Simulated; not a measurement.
# BH2F (SMILES BF) at r2SCAN0/STO-3G

What is the electronic atomisation energy of BH2F at r2SCAN0/STO-3G? 

The calculation is run with an electronic-structure code.

39 further runs of the same task are left out: 39 set aside as unsound or not needed.

### 1 The structure to begin with

The species is BH2F (4 atoms), meant as a singlet with charge 0. As SMILES, `BF`. The shape is that of a PBE0-D4/def2-TZVP optimisation.

Bond lengths: B1–F2 1.317 Å, B1–H3 1.197 Å, B1–H4 1.198 Å. Angles: F2–B1–H3 117.8°, F2–B1–H4 117.8°, H3–B1–H4 124.4°.

### 2 A single-point energy at r2SCAN0/STO-3G

Contents of run.yaml:

```yaml
basis:
  gaussian: {orbitals: STO-3G}
crystal:
  periodic: [false, false, false]
  atoms:
    - {symbol: B, position_ang: [-0.027300, -0.004000, -0.030800]}
    - {symbol: F, position_ang: [1.061200, -0.296700, 0.649900]}
    - {symbol: H, position_ang: [-1.012500, -0.649100, 0.186200]}
    - {symbol: H, position_ang: [0.034200, 0.889600, -0.825600]}
hamiltonian: {xc: {name: r2SCAN0}}
accuracy: high
magnetization: {spin_polarized: false, initial_magnetization: 0}
```

Started as:

```
$ dft run run.yaml --threads 1 --pin off --max-ram 2610MiB --events-out events.jsonl --progress --plain --runs-dir runs
```

Standard output:

```text
Warning: RAYON_NUM_THREADS=1 ignored (pool sized by the plan → 1); use --threads N
Functional definition: r2SCAN0
  name "r2SCAN0"
  parameter a = 0.25
  parameter k0 = 0.174
  parameter k1 = 0.065
  parameter a1 = 4.9479
  exchange = (1 - a)*r2scan_x(k0 = k0, k1 = k1, a1 = a1) + a*exact_x
  correlation = r2scan_c
186 factors; integrals over basis functions are off by at most 8.6e-9 eV
mean field evaluation 1: about -3376.9236 eV, gradient 1.0e1 eV
mean field evaluation 2: about -3377.0133 eV, gradient 9.8e0 eV
mean field evaluation 4: about -3377.2935 eV, gradient 1.6e-1 eV
mean field evaluation 8: about -3377.2580 eV, gradient 1.9e-3 eV
mean field -3377.25796283 eV, -124.1119409462 hartree, gradient 2.6e-8 eV, S^2 0.000000; 0 other end points of the search recorded, 0 dependent functions left out
reference -3377.25796306 eV, -124.1119409547 hartree; 8, 8 occupied and 4, 4 virtual orbitals, 186 factors
Total energy: -3377.25796306 eV, -124.1119409547 hartree
```

Wall time 1.4 s (1 thread of Arm Neoverse V1, shared host); peak memory 0.11 GiB.

### 3 The B atom, same level

Contents of molecule.yaml:

```yaml
crystal:
  periodic: [false, false, false]
  atoms:
    - {symbol: B, position_ang: [0.000000, 0.000000, 0.000000]}
basis:
  gaussian:
    orbitals: STO-3G
magnetization:
  spin_polarized: true
  initial_magnetization: 1
hamiltonian:
  xc: {name: r2SCAN0}
accuracy: high
```

Run the same way, it converges to -24.25616 Eh (log not shown).

### 4 The F atom, same level

Contents of molecule.yaml:

```yaml
basis:
  gaussian: {orbitals: STO-3G}
crystal:
  periodic: [false, false, false]
  atoms:
    - {symbol: F, position_ang: [0.000000, 0.000000, 0.000000]}
magnetization: {spin_polarized: true, initial_magnetization: 1}
hamiltonian: {xc: {name: r2SCAN0}}
accuracy: high
```

Run the same way, it converges to -98.26148 Eh (log not shown).

### 5 The H atom

Contents of molecule.yaml:

```yaml
crystal:
  periodic: [false, false, false]
  atoms:
    - {symbol: H, position_ang: [0.000000, 0.000000, 0.000000]}
basis:
  gaussian:
    orbitals: STO-3G
magnetization:
  spin_polarized: true
  initial_magnetization: 1
hamiltonian:
  xc: {name: r2SCAN0}
accuracy: high
```

Run the same way, it converges to -0.46649 Eh (log not shown).

### 6 Summary of results

Level: r2SCAN0/STO-3G.

| quantity | value |
| --- | --- |
| molecule: total energy | -124.11194 Eh |
| B atom: total energy | -24.25616 Eh |
| B atom: ⟨S²⟩ | 0.750 |
| F atom: total energy | -98.26148 Eh |
| F atom: ⟨S²⟩ | 0.750 |
| H atom: total energy | -0.46649 Eh |
| H atom: ⟨S²⟩ | 0.750 |
| electronic atomisation energy | 17.995 eV |

In words: Taking the molecule apart into free atoms costs 18.00 eV (415 kcal/mol), before zero-point energy and without spin-orbit coupling. In a minimal basis such a difference can be off by several eV, whatever the method.
